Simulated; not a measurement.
# Ca2Os3C2: what a guessed cell relaxes into, part 2 of 3

Where does this trial cell of Ca2Os3C2 go when cell and atoms are let free?

DFT PBE, scalar-relativistic, plane waves, PAW. Earlier steps stand in the parts before.

### 3 A loose first relaxation

input.yaml reads:

```yaml
crystal:
  lattice:
    - [3.77248885, 0.0, 0.0]
    - [-1.88624443, 3.26707118, 0.0]
    - [0.0, 0.0, 6.50849897]
  atoms:
    - { symbol: Ca, position: [0.33333333, 0.66666667, 0.5] }
    - { symbol: Ca, position: [0.66666667, 0.33333333, 0.5] }
    - { symbol: Os, position: [0.0, 0.0, 0.72939494] }
    - { symbol: Os, position: [0.0, 0.0, 0.27060506] }
    - { symbol: Os, position: [0.0, 0.0, 0.0] }
    - { symbol: C, position: [0.33333333, 0.66666667, 0.0] }
    - { symbol: C, position: [0.66666667, 0.33333333, 0.0] }
basis:
  ecutwfc: 420
kpoints:
  mp_grid: { grid: [6, 6, 4] }
hamiltonian:
  xc: pbe
scf:
  occupations: { method: gaussian, width: 0.1 }
  lower_state_search: "off"
output:
  forces: true
  stress: true
  eigenvalues: true
relax:
  adjacent_minimum: "off"
  f_tol: 0.04
  max_steps: 70
  cell: { stress_tol: 0.4 }
```

Started as:

```
$ dft run input.yaml --threads 1 --pin off --max-ram 2560MiB --backend cpu --events-out ev --progress --plain --runs-dir out
```

The log of the run:

```text
Warning: RAYON_NUM_THREADS=1 ignored (pool sized by the plan → 1); use --threads N
Engine: dft, x86_64-unknown-linux-gnu
Pseudopotentials: kind: paw
Pseudopotential: Ca, paw, valence charge 10, recommended cutoff 420 eV (normal), Ca.paw
Pseudopotential: Os, paw, valence charge 16, recommended cutoff 420 eV (normal), Os.paw
Pseudopotential: C, paw, valence charge 4, recommended cutoff 420 eV (normal), C.paw
Functional definition: PBE
  parameter kappa = 0.804
  parameter beta = 0.06672455060314922
  exchange = pbe_x(kappa = kappa, mu = beta*pi^2/3)
  correlation = pbe_c(beta = beta)
Crystal: 7 atoms, lattice volume = 80.217 Å³
Basis set: ecut = 420 eV, 1581 PW (Γ), exchange–correlation on 54×54×90 points (8 copies of the dense FFT grid, shifted against one another)
Bands: 46, of which v1, the nominal top of the filled ones, is band 38 counted from 1 (37 counted from 0)
Symmetry: 24 space group operations
Space group: P6/mmm (ITA 191), of the structure as read, at distance tolerance 4.3e-5 Å
k-points: 21 of 144
Non-local potential: Ca, projectors of the file, l = 0: 3, l = 1: 2, l = 2: 2
Non-local potential: Os, projectors of the file, l = 0: 3, l = 1: 2, l = 2: 2, l = 3: 1
Non-local potential: C, projectors of the file, l = 0: 2, l = 1: 2, l = 2: 1
PAW form: soft (Blöchl's): semilocal exchange-correlation on the pseudo side does not see the compensation charge
PAW one-centre angular grid: Ca, 110 points (default); XC on 64 Gauss nodes
PAW one-centre angular grid: Os, 590 points (default); XC on 64 Gauss nodes
PAW one-centre angular grid: C, 110 points (default); XC on 64 Gauss nodes
Initial density: superposition of atomic densities (neutral atoms: chi_scale 0, normalization atom), corrected by the library's trained network
Initial wavefunctions: pseudopotential atomic-orbital guess
Functional: x = pbe(κ = 0.804, μ = 0.2195149727645171), c = pbe(β = 0.06672455060314922)
SCF iter   1: F=—  HF=-38253.086244 eV  |F-HF|=—  |Δ(HF+E_count)|=         —  Δρ=7.17e-2  dr2=2.44e1  ethr=1.77e-3  ⟨swp⟩=8.5  Hψ=4410  notcnv=0
preconditioner: auto → Kerker (q_TF=auto, 2.704 Å⁻¹)  [metal: Δε(μ)=0.023 eV  Ē_g=11.505 eV  σ=0.100 eV  W_gap=0.13  n_scr=22 (ndim 8)  ℏωp=28.7 eV  f_vac=0.000  D(μ)=4.37/eV (n_scr^D=36)]
SCF iter   2: F=—  HF=-38251.206969 eV  |F-HF|=—  |Δ(HF+E_count)|=    1.88e0  Δρ=3.88e-2  dr2=7.99e0  ethr=1.77e-3  ⟨swp⟩=2.8  Hψ=1532  notcnv=0  defer=47
SCF iter   3: F=—  HF=-38250.495199 eV  |F-HF|=—  |Δ(HF+E_count)|=   7.12e-1  Δρ=1.07e-2  dr2=7.30e-2  ethr=1.77e-3  ⟨swp⟩=3.1  Hψ=1599  notcnv=0  defer=48
SCF iter   4: F=—  HF=-38250.478133 eV  |F-HF|=—  |Δ(HF+E_count)|=   1.71e-2  Δρ=2.75e-3  dr2=1.57e-2  ethr=9.60e-5  ⟨swp⟩=2.1  Hψ=1611  notcnv=0  defer=60
SCF iter   5: F=—  HF=-38250.476295 eV  |F-HF|=—  |Δ(HF+E_count)|=   1.84e-3  Δρ=1.00e-3  dr2=2.22e-3  ethr=2.06e-5  ⟨swp⟩=2.0  Hψ=1052  notcnv=0  defer=60
SCF iter   6: F=—  HF=-38250.476019 eV  |F-HF|=—  |Δ(HF+E_count)|=   2.76e-4  Δρ=3.99e-4  dr2=5.00e-4  ethr=2.93e-6  ⟨swp⟩=2.2  Hψ=1137  notcnv=0  defer=60
SCF iter   7: F=—  HF=-38250.475951 eV  |F-HF|=—  |Δ(HF+E_count)|=   6.78e-5  Δρ=5.93e-5  dr2=4.42e-6  ethr=6.57e-7  ⟨swp⟩=2.0  Hψ=1105  notcnv=0  defer=60
SCF iter   8: F=—  HF=-38250.475576 eV  |F-HF|=—  |Δ(HF+E_count)|=   3.75e-4  Δρ=1.85e-5  dr2=2.55e-7  ethr=5.82e-9  ⟨swp⟩=2.0  Hψ=1475  notcnv=0  defer=60
SCF iter   9: F=-38250.475576 eV  HF=-38250.475576 eV  |F-HF|=6.22e-8  |Δ(HF+E_count)|=   9.84e-9  Δρ=5.28e-6  dr2=7.09e-8  ethr=1.32e-10  ⟨swp⟩=11.0  Hψ=4168  notcnv=0
SCF 1 converged in 9 iterations: F = -38250.475576 eV  dr2 = 7.09e-8
relax step   1: F+E_penalty+E_count = -38250.47557616 eV  Δ(F+E_penalty+E_count) = +0.000e0 eV  max|allowed force component| = 4.166e1 eV/Å  Δτ_max = 0.0000 Å  P = +167.566 GPa  Ω = 80.217 Å³  (9 SCF iters, dr2 threshold 1.00e-7 eV, accepted)
Crystal: 7 atoms, lattice volume = 86.380 Å³
Basis set: ecut = 420 eV, 1691 PW (Γ), exchange–correlation on 54×54×90 points (8 copies of the dense FFT grid, shifted against one another)
Initial density: handed on by an earlier stage of this run
Initial wavefunctions: those handed on with the density
iter 1 solved again at ethr=2.35e-3 eV; its pass at ethr=3.10e-3 eV (dr2=1.79e0 eV) is discarded
SCF iter   1: F=—  HF=-38265.178831 eV  |F-HF|=—  |Δ(HF+E_count)|=         —  Δρ=2.89e-2  dr2=1.79e0  ethr=2.35e-3  ⟨swp⟩=1.0  Hψ=4995  notcnv=0
preconditioner: auto → Kerker (q_TF=auto, 2.671 Å⁻¹)  [metal: Δε(μ)=0.006 eV  Ē_g=10.614 eV  σ=0.100 eV  W_gap=0.04  n_scr=34 (ndim 8)  ℏωp=27.7 eV  f_vac=0.000  D(μ)=10.21/eV (n_scr^D=136)]
SCF iter   2: F=—  HF=-38265.073965 eV  |F-HF|=—  |Δ(HF+E_count)|=   1.05e-1  Δρ=1.57e-2  dr2=6.14e-1  ethr=2.35e-3  ⟨swp⟩=1.0  Hψ=966  notcnv=0
SCF iter   3: F=—  HF=-38265.006367 eV  |F-HF|=—  |Δ(HF+E_count)|=   6.76e-2  Δρ=3.71e-3  dr2=4.91e-2  ethr=8.08e-4  ⟨swp⟩=2.0  Hψ=1171  notcnv=0  defer=23
SCF iter   4: F=—  HF=-38265.001009 eV  |F-HF|=—  |Δ(HF+E_count)|=   5.36e-3  Δρ=1.17e-3  dr2=5.37e-3  ethr=6.46e-5  ⟨swp⟩=1.2  Hψ=1026  notcnv=0  defer=24
SCF iter   5: F=—  HF=-38265.000507 eV  |F-HF|=—  |Δ(HF+E_count)|=   5.02e-4  Δρ=3.68e-4  dr2=1.53e-4  ethr=7.07e-6  ⟨swp⟩=2.0  Hψ=1128  notcnv=0  defer=24
SCF iter   6: F=—  HF=-38265.000073 eV  |F-HF|=—  |Δ(HF+E_count)|=   4.34e-4  Δρ=8.13e-5  dr2=5.05e-6  ethr=2.02e-7  ⟨swp⟩=2.0  Hψ=1426  notcnv=0  defer=24
SCF iter   7: F=-38265.000073 eV  HF=-38265.000073 eV  |F-HF|=1.33e-7  |Δ(HF+E_count)|=   2.87e-8  Δρ=1.96e-5  dr2=4.77e-7  ethr=9.21e-10  ⟨swp⟩=9.3  Hψ=3965  notcnv=0
SCF 2 converged in 7 iterations: F = -38265.000073 eV  dr2 = 4.77e-7
relax step   2: F+E_penalty+E_count = -38265.00007304 eV  Δ(F+E_penalty+E_count) = -1.452e1 eV  max|allowed force component| = 8.329e0 eV/Å  Δτ_max = 0.1917 Å  P = +79.698 GPa  Ω = 86.380 Å³  energy of the carried Pulay correction = -8.166e-3 eV  (7 SCF iters, dr2 threshold 7.00e-7 eV, accepted)
Crystal: 7 atoms, lattice volume = 98.216 Å³
Basis set: ecut = 420 eV, 1943 PW (Γ), exchange–correlation on 54×54×90 points (8 copies of the dense FFT grid, shifted against one another)
SCF iter   1: F=—  HF=-38271.090355 eV  |F-HF|=—  |Δ(HF+E_count)|=         —  Δρ=6.14e-2  dr2=2.77e1  ethr=3.10e-3  ⟨swp⟩=7.9  Hψ=3462  notcnv=0
preconditioner: auto → Kerker (q_TF=auto, 2.614 Å⁻¹)  [metal: Δε(μ)=0.013 eV  Ē_g=9.796 eV  σ=0.100 eV  W_gap=0.08  n_scr=34 (ndim 8)  ℏωp=26.0 eV  f_vac=0.000  D(μ)=11.96/eV (n_scr^D=148)]
SCF iter   2: F=—  HF=-38269.795490 eV  |F-HF|=—  |Δ(HF+E_count)|=    1.29e0  Δρ=2.69e-2  dr2=5.64e0  ethr=3.10e-3  ⟨swp⟩=2.0  Hψ=1283  notcnv=0  defer=33
SCF iter   3: F=—  HF=-38269.362064 eV  |F-HF|=—  |Δ(HF+E_count)|=   4.33e-1  Δρ=1.31e-2  dr2=1.05e0  ethr=3.10e-3  ⟨swp⟩=2.0  Hψ=1187  notcnv=0  defer=33
SCF iter   4: F=—  HF=-38269.269306 eV  |F-HF|=—  |Δ(HF+E_count)|=   9.28e-2  Δρ=2.75e-3  dr2=1.09e-2  ethr=1.38e-3  ⟨swp⟩=2.0  Hψ=1180  notcnv=0  defer=37
SCF iter   5: F=—  HF=-38269.268331 eV  |F-HF|=—  |Δ(HF+E_count)|=   9.75e-4  Δρ=1.21e-3  dr2=3.71e-3  ethr=1.44e-5  ⟨swp⟩=2.0  Hψ=1205  notcnv=0  defer=45
SCF iter   6: F=—  HF=-38269.268085 eV  |F-HF|=—  |Δ(HF+E_count)|=   2.46e-4  Δρ=3.06e-4  dr2=3.55e-4  ethr=4.89e-6  ⟨swp⟩=1.1  Hψ=923  notcnv=0  defer=45
SCF iter   7: F=—  HF=-38269.267428 eV  |F-HF|=—  |Δ(HF+E_count)|=   6.57e-4  Δρ=6.48e-5  dr2=1.11e-5  ethr=4.67e-7  ⟨swp⟩=1.5  Hψ=995  notcnv=0  defer=45
SCF iter   8: F=—  HF=-38269.267428 eV  |F-HF|=—  |Δ(HF+E_count)|=   1.29e-7  Δρ=2.22e-5  dr2=1.70e-6  ethr=1.47e-8  ⟨swp⟩=1.7  Hψ=988  notcnv=0  defer=45
SCF iter   9: F=-38269.267428 eV  HF=-38269.267428 eV  |F-HF|=3.21e-7  |Δ(HF+E_count)|=   9.95e-8  Δρ=9.42e-6  dr2=3.46e-7  ethr=9.21e-10  ⟨swp⟩=10.5  Hψ=3901  notcnv=0
SCF 3 converged in 9 iterations: F = -38269.267428 eV  dr2 = 3.46e-7
relax step   3: F+E_penalty+E_count = -38269.26742755 eV  Δ(F+E_penalty+E_count) = -4.267e0 eV  max|allowed force component| = 6.024e0 eV/Å  Δτ_max = 0.0141 Å  P = +38.650 GPa  Ω = 98.216 Å³  energy of the carried Pulay correction = -2.228e-2 eV  (9 SCF iters, dr2 threshold 7.00e-7 eV, accepted)
[... from here on, the SCF cycles and remarks between the steps are left out ...]
relax step   4: F+E_penalty+E_count = -38271.61200010 eV  Δ(F+E_penalty+E_count) = -2.345e0 eV  max|allowed force component| = 3.592e0 eV/Å  Δτ_max = 0.0693 Å  P = +13.348 GPa  Ω = 109.768 Å³  energy of the carried Pulay correction = -3.438e-2 eV  (8 SCF iters, dr2 threshold 7.00e-7 eV, accepted)
relax step   5: F+E_penalty+E_count = -38272.61516150 eV  Δ(F+E_penalty+E_count) = -1.003e0 eV  max|allowed force component| = 1.625e0 eV/Å  Δτ_max = 0.1076 Å  P = +1.864 GPa  Ω = 118.942 Å³  energy of the carried Pulay correction = -4.301e-2 eV  (8 SCF iters, dr2 threshold 7.00e-7 eV, accepted)
relax step   6: F+E_penalty+E_count = -38272.68188256 eV  Δ(F+E_penalty+E_count) = -6.672e-2 eV  max|allowed force component| = 1.062e0 eV/Å  Δτ_max = 0.0662 Å  P = +0.703 GPa  Ω = 121.368 Å³  energy of the carried Pulay correction = -4.517e-2 eV  (7 SCF iters, dr2 threshold 7.00e-7 eV, accepted)
relax step   7: F+E_penalty+E_count = -38272.71355387 eV  Δ(F+E_penalty+E_count) = -3.167e-2 eV  max|allowed force component| = 4.239e-3 eV/Å  Δτ_max = 0.0189 Å  P = -0.054 GPa  Ω = 121.196 Å³  energy of the carried Pulay correction = -4.502e-2 eV  (6 SCF iters, dr2 threshold 7.00e-7 eV, accepted)
relax step   8: F+E_penalty+E_count = -38273.03444185 eV  Δ(F+E_penalty+E_count) = -3.209e-1 eV  max|allowed force component| = 1.227e-2 eV/Å  Δτ_max = 0.0000 Å  P = +3.680 GPa  Ω = 121.196 Å³  stress off target by 4.14e0 GPa  SCF on the basis re-selected at this cell (its energy is not comparable with the rows above)  (7 SCF iters)
relax step   9: F+E_penalty+E_count = -38273.09344456 eV  Δ(F+E_penalty+E_count) = -5.900e-2 eV  max|allowed force component| = 8.994e-2 eV/Å  Δτ_max = 0.0029 Å  P = -0.164 GPa  Ω = 126.160 Å³  energy of the carried Pulay correction = -3.494e-3 eV  (7 SCF iters, dr2 threshold 7.00e-7 eV, accepted)
relax step  10: F+E_penalty+E_count = -38273.09570906 eV  Δ(F+E_penalty+E_count) = -2.265e-3 eV  max|allowed force component| = 5.746e-3 eV/Å  Δτ_max = 0.0006 Å  P = -0.082 GPa  Ω = 126.394 Å³  energy of the carried Pulay correction = -3.669e-3 eV  (6 SCF iters, dr2 threshold 7.00e-7 eV, accepted)
iter 1 solved again at ethr=4.84e-6 eV; its pass at ethr=3.10e-3 eV (dr2=3.68e-3 eV) is discarded
SCF iter   1: F=—  HF=-38273.098731 eV  |F-HF|=—  |Δ(HF+E_count)|=         —  Δρ=2.45e-4  dr2=7.61e-6  ethr=4.84e-6  ⟨swp⟩=2.3  Hψ=5630  notcnv=0
eigensolver tolerance schedule: the retry pair's looser diagonalisation over-reported the residual by 482.89 of it (diagonalisation noise at 3.09 of the residual, at the tolerance the schedule requests for it); recorded, not acted on — ethr = c·dr2/N_el stays at c = 1.0e-1
preconditioner: auto → Kerker (q_TF=auto, 2.507 Å⁻¹)  [metal: Δε(μ)=0.041 eV  Ē_g=9.256 eV  σ=0.100 eV  W_gap=0.22  n_scr=34 (ndim 8)  ℏωp=22.9 eV  f_vac=0.000  D(μ)=8.32/eV (n_scr^D=96)]
SCF iter   2: F=—  HF=-38273.099001 eV  |F-HF|=—  |Δ(HF+E_count)|=   2.71e-4  Δρ=1.25e-4  dr2=1.47e-6  ethr=1.00e-8  ⟨swp⟩=2.0  Hψ=1625  notcnv=0
SCF iter   3: F=—  HF=-38273.099146 eV  |F-HF|=—  |Δ(HF+E_count)|=   1.45e-4  Δρ=1.14e-5  dr2=3.54e-8  ethr=1.94e-9  ⟨swp⟩=2.0  Hψ=1316  notcnv=0
SCF iter   4: F=—  HF=-38273.099147 eV  |F-HF|=—  |Δ(HF+E_count)|=   7.34e-7  Δρ=2.86e-6  dr2=6.50e-9  ethr=4.66e-11  ⟨swp⟩=2.0  Hψ=1315  notcnv=0
iter 5 did not close the SCF: its close was put off for the readings that it lacked (scf_convergence_deferred on its scf_iter line)
SCF iter   5: F=-38273.099147 eV  HF=-38273.099147 eV  |F-HF|=4.07e-10  |Δ(HF+E_count)|=   3.05e-8  Δρ=6.10e-7  dr2=7.46e-10  ethr=8.56e-12  ⟨swp⟩=2.0  Hψ=1165  notcnv=0
SCF iter   6: F=-38273.099147 eV  HF=-38273.099147 eV  |F-HF|=3.64e-11  |Δ(HF+E_count)|=  6.62e-10  Δρ=2.09e-7  dr2=9.26e-11  ethr=1.00e-12  ⟨swp⟩=2.2  Hψ=2730  notcnv=0
SCF 11 converged in 6 iterations: F = -38273.099147 eV  dr2 = 9.26e-11
relax step  11: F+E_penalty+E_count = -38273.09914673 eV  Δ(F+E_penalty+E_count) = -3.438e-3 eV  max|allowed force component| = 5.461e-3 eV/Å  Δτ_max = 0.0000 Å  P = -0.098 GPa  Ω = 126.394 Å³  stress off target by 2.90e-1 GPa  SCF on the basis re-selected at this cell (its energy is not comparable with the rows above)  (6 SCF iters)
basis re-selected at this cell: Δ(F+E_penalty+E_count) = -3.438e-3 eV, ΔP = -0.016 GPa vs the last step (what re-selecting the basis moved, of the pressure what is left beyond the Pulay correction that the steps carried, after the strain that the cell walked since its last selection, with what the two solves' SCF thresholds leave and, on support functions, any second-order correction that the steps lacked; it is no measure of the basis error at this ecutwfc). This SCF's stress stands 2.90e-1 GPa from its target on what of the cell is left free (relax.cell.stress_tol is 4.00e-1 GPa) and its largest allowed force component is 5.46e-3 eV/Å (relax.f_tol is 4.00e-2 eV/Å): within both
SCF converged after 6 iterations
Free energy (F): -38273.099147 eV
Harris-Foulkes:  -38273.099147 eV  (|F-HF|=3.64e-11)
Internal energy: -38273.057542 eV  (E = F + TS)
E sigma→0 (E₀):  -38273.078344 eV
Entropy (-TS):   -0.041605 eV (-5.944 meV/atom)
Fermi energy:    11.921391 eV
--- Per-component energies (eV) ---
  E_band       = -940.671956
  E_kinetic    = 2402.133611
  E_local      = -6626.263581  (includes V_loc(G=0)·N_el)
  E_nonlocal   = 183.555519
  E_hartree    = 2584.714596
  E_xc         = -1161.776933
  E_vxc        = -1301.538129  (∫ρ·V_xc dr)
  E_paw        = -28948.153960  (= ΣΔE_a)
  E_vpaw       = -767.988281  (= ΣTr[D̂ρ^β])
  E_aug_tail   = -0.000247  (compensation charges beyond the density's cutoff)
  E_ewald      = -6707.266546
  E_smearing   = -0.041605  (= −TS)
  E_closure    = 0.000000  (closes the sum)
  Σ components = -38273.099147   (vs F -38273.099147, Δ=0.00e0)
--- Forces (eV/Å), atoms counted from 1 ---
  atom   1  Ca     0.00000000     0.00000000     0.00000000
  atom   2  Ca    -0.00000000    -0.00000000     0.00000000
  atom   3  Os    -0.00000000     0.00000000     0.00546128
  atom   4  Os     0.00000000    -0.00000000    -0.00546128
  atom   5  Os     0.00000000     0.00000000     0.00000000
  atom   6  C     -0.00000000    -0.00000000     0.00000000
  atom   7  C      0.00000000     0.00000000     0.00000000
  max |Σ_I F_I| component: 3.64e-17 eV/Å
--- Stress (GPa, compression-positive) ---
       -0.002743       0.000000       0.000000
        0.000000      -0.002743       0.000000
        0.000000       0.000000      -0.289817
  P = ⅓ Tr σ = -0.0984 GPa (-0.984 kbar)
--- Band table (eV; the first three rows and the last of 21) ---
  k-point 0: bands = ["-74.2795", "-73.3013", "-73.2089", "-33.9971", "-33.7926", "-33.6118", "-33.6118", "-32.5771", "-32.5771", "-32.5499", "-32.4551", "-32.4551", "-28.2467", "-27.5523", "-9.9951", "-9.9951", "-9.2280", "-8.6386", "-8.4517", "-8.4517", "0.8981", "5.1389", "5.6043", "7.8907", "7.8907", "8.2083", "8.5043", "8.5043", "8.5535", "9.3116", "9.3116", "10.3038", "10.3038", "10.8471", "10.8471", "11.4396", "11.6419", "12.5085", "12.5085", "12.9672", "13.9833", "13.9833", "14.3465", "14.4686", "14.6700", "14.6700"]
  k-point 1: bands = ["-74.2794", "-73.3023", "-73.2079", "-34.1833", "-33.6116", "-33.6116", "-33.5116", "-32.6464", "-32.5789", "-32.5789", "-32.4535", "-32.4535", "-28.2467", "-27.5523", "-9.9951", "-9.9951", "-9.2281", "-8.6386", "-8.4517", "-8.4517", "0.9130", "5.1411", "5.9835", "7.7541", "7.8821", "7.8821", "8.1618", "8.1618", "9.2934", "9.9605", "9.9881", "9.9881", "10.3716", "10.3716", "10.7905", "10.7905", "11.3653", "12.2057", "12.2057", "12.9259", "13.6399", "13.6399", "14.6320", "14.6698", "14.6698", "14.8195"]
  k-point 2: bands = ["-74.2794", "-73.3033", "-73.2070", "-34.2772", "-33.6115", "-33.6115", "-33.2735", "-32.7925", "-32.5806", "-32.5806", "-32.4519", "-32.4519", "-28.2466", "-27.5523", "-9.9951", "-9.9951", "-9.2283", "-8.6386", "-8.4517", "-8.4517", "0.9277", "5.1432", "6.5241", "7.8544", "7.8735", "7.8735", "7.9666", "7.9666", "8.3688", "10.4076", "10.4426", "10.4677", "10.4677", "10.7055", "10.7055", "10.8622", "10.8622", "11.4993", "11.4993", "12.8853", "13.4389", "13.4389", "14.6693", "14.6693", "14.7291", "15.0835"]
  k-point 20: bands = ["-74.2794", "-73.3033", "-73.2070", "-34.2759", "-33.6128", "-33.6128", "-33.2717", "-32.7923", "-32.5868", "-32.5868", "-32.4533", "-32.4533", "-27.9046", "-27.9046", "-10.2715", "-9.2138", "-9.2138", "-8.9282", "-8.9282", "-8.1146", "2.7519", "2.7519", "6.9338", "7.3926", "7.7646", "7.7646", "8.1129", "9.6129", "9.6129", "9.8694", "10.0697", "10.0697", "10.2848", "10.6604", "10.6604", "11.4837", "11.4837", "12.2117", "12.2117", "12.6177", "12.6177", "13.6300", "13.6300", "14.1020", "14.3424", "14.3424"]
--- Relaxed structure (9 steps of the walk, 9 accepted, 2 SCFs on fresh bases) ---
  F+E_penalty+E_count = -38273.09914673 eV   max|allowed force component| = 5.461e-3 eV/Å   (the final SCF, on the basis selected at the relaxed cell)
  cell:  # Å, volume = 126.3938 Å³
    - [4.486980167866018, 3.4334883120966684e-9, 0.0]
    - [-2.2434900869064975, 3.8858388099321926, 0.0]
    - [0.0, 0.0, 7.2491461274218]
  atoms:
    - { symbol: Ca, position: [0.33333333333333337, 0.6666666666666667, 0.5] }
    - { symbol: Ca, position: [0.6666666666666667, 0.3333333333333334, 0.5] }
    - { symbol: Os, position: [-1.7293330335099555e-34, -4.154553058220216e-34, 0.6628025661734303] }
    - { symbol: Os, position: [-1.016337266210579e-35, -8.140678291851898e-35, 0.3371974338265697] }
    - { symbol: Os, position: [2.1057455883567863e-34, 1.4947969605150172e-34, 0.0] }
    - { symbol: C, position: [0.33333333333333337, 0.6666666666666667, 0.0] }
    - { symbol: C, position: [0.6666666666666667, 0.3333333333333334, 0.0] }
```

It took 46 s on 1 thread of Intel Xeon at 2.80GHz (Skylake/Cascade Lake), shared host; peak memory 0.5 GiB.

Step by step:

```
step  energy from step 1 (eV/cell)  largest force component (eV/Å)  pressure (GPa)  volume (Å³)
   1                        0.0000                         41.6579          167.57        80.22
   2                      -14.5245                          8.3293           79.70        86.38
   3                      -18.7919                          6.0245           38.65        98.22
   4                      -21.1364                          3.5921           13.35       109.77
   5                      -22.1396                          1.6253            1.86       118.94
   6                      -22.2063                          1.0619            0.70       121.37
   7                      -22.2380                          0.0042           -0.05       121.20
   8                      -22.5589                          0.0123            3.68       121.20
   9                      -22.6179                          0.0899           -0.16       126.16
  10                      -22.6201                          0.0057           -0.08       126.39
  11                      -22.6236                          0.0055           -0.10       126.39
```

Step 1 is the start. Steps 8, 11 each repeat the geometry before them on a plane-wave basis chosen anew, so the energy can jump there without any move.

|  | before | after | change |
| --- | --- | --- | --- |
| a (Å) | 3.772 | 4.487 | +18.9 % |
| b (Å) | 3.772 | 4.487 | +18.9 % |
| c (Å) | 6.508 | 7.249 | +11.4 % |
| volume (Å³/atom) | 11.46 | 18.06 | +57.6 % |
| shortest distance (Å) | 1.761 | 2.360 | +34.0 % |
| space group (0.01 Å) | P6/mmm | P6/mmm | same |

Forces and stress were held to the start's 24 operations: a distortion of lower symmetry was not tested.

### 4 Spin check on a coarse mesh

input.yaml reads:

```yaml
crystal:
  lattice:
    - [4.4869801679, 0.0, 0.0]
    - [-2.2434900839, 3.8858388116, 0.0]
    - [0.0, 0.0, 7.2491461274]
  atoms:
    - { symbol: Ca, position: [0.3333333333, 0.6666666667, 0.5] }
    - { symbol: Ca, position: [0.6666666667, 0.3333333333, 0.5] }
    - { symbol: Os, position: [0.0, 0.0, 0.6628025662], spin: 1.0 }
    - { symbol: Os, position: [0.0, 0.0, 0.3371974338], spin: 1.0 }
    - { symbol: Os, position: [0.0, 0.0, 0.0], spin: 1.0 }
    - { symbol: C, position: [0.3333333333, 0.6666666667, 0.0] }
    - { symbol: C, position: [0.6666666667, 0.3333333333, 0.0] }
basis:
  ecutwfc: 420
kpoints:
  mp_grid: { grid: [6, 6, 4] }
hamiltonian:
  xc: pbe
scf:
  occupations: { method: gaussian, width: 0.1 }
  lower_state_search: "off"
output:
  forces: true
  stress: true
  eigenvalues: true
  populations: true
magnetization:
  spin_polarized: true
```

Started as:

```
$ dft run input.yaml --threads 1 --pin off --max-ram 2560MiB --backend cpu --events-out ev --progress --plain --runs-dir out
```

The log of the run, cut to the lines that bear on the results:

```text
[...]
SCF converged after 22 iterations
Magnetization: 0.0002 μB (38.0001 up, 37.9999 down)
Absolute magnetization: 0.0002 μB (∫|ρ↑−ρ↓|, with the PAW one-centre terms)
Spin contamination: 0.0000 ħ² per cell (⟨S²⟩ above its minimum at these occupations)
[...]
Free energy (F): -38273.099147 eV
[...]
E sigma→0 (E₀):  -38273.078344 eV
Entropy (-TS):   -0.041605 eV (-5.944 meV/atom)
Fermi energy:    11.921383 eV
[...]
       -0.000000       0.000000      -0.289843
  P = ⅓ Tr σ = -0.0984 GPa (-0.984 kbar)
--- Band table (eV; the first three rows and the last of 42) ---
[...]
--- Löwdin populations: 7 sites ---
  site symbol       q [e]    m [muB]
     0     Ca      8.4324     0.0000
     1     Ca      8.4324     0.0000
     2     Os     16.6602     0.0000
     3     Os     16.6602     0.0000
     4     Os     15.4857     0.0001
     5      C      4.4709     0.0001
     6      C      4.4709     0.0001
  spilling = 0.018253 (of n_electrons = 76.000000)
```

Wall time 26 s (1 thread of Intel Xeon at 2.80GHz (Skylake/Cascade Lake), shared host); peak memory 0.55 GiB.

Site by site:

```csv
atom,Löwdin electrons
Ca1,8.43
Ca2,8.43
Os3,16.66
Os4,16.66
Os5,15.49
C6,4.47
C7,4.47
```

The Löwdin counts miss 1.39 of the 76 electrons, which the atomic orbitals do not span, so they are no charges.

The same cell is solved with trial moments on Os. The largest site moment that stays is 0.00 μB and the cell's total 0.00 μB. The workflow keeps spin only above 0.25 μB on a site, so the next run goes without spin.

[end of part 2 of 3]
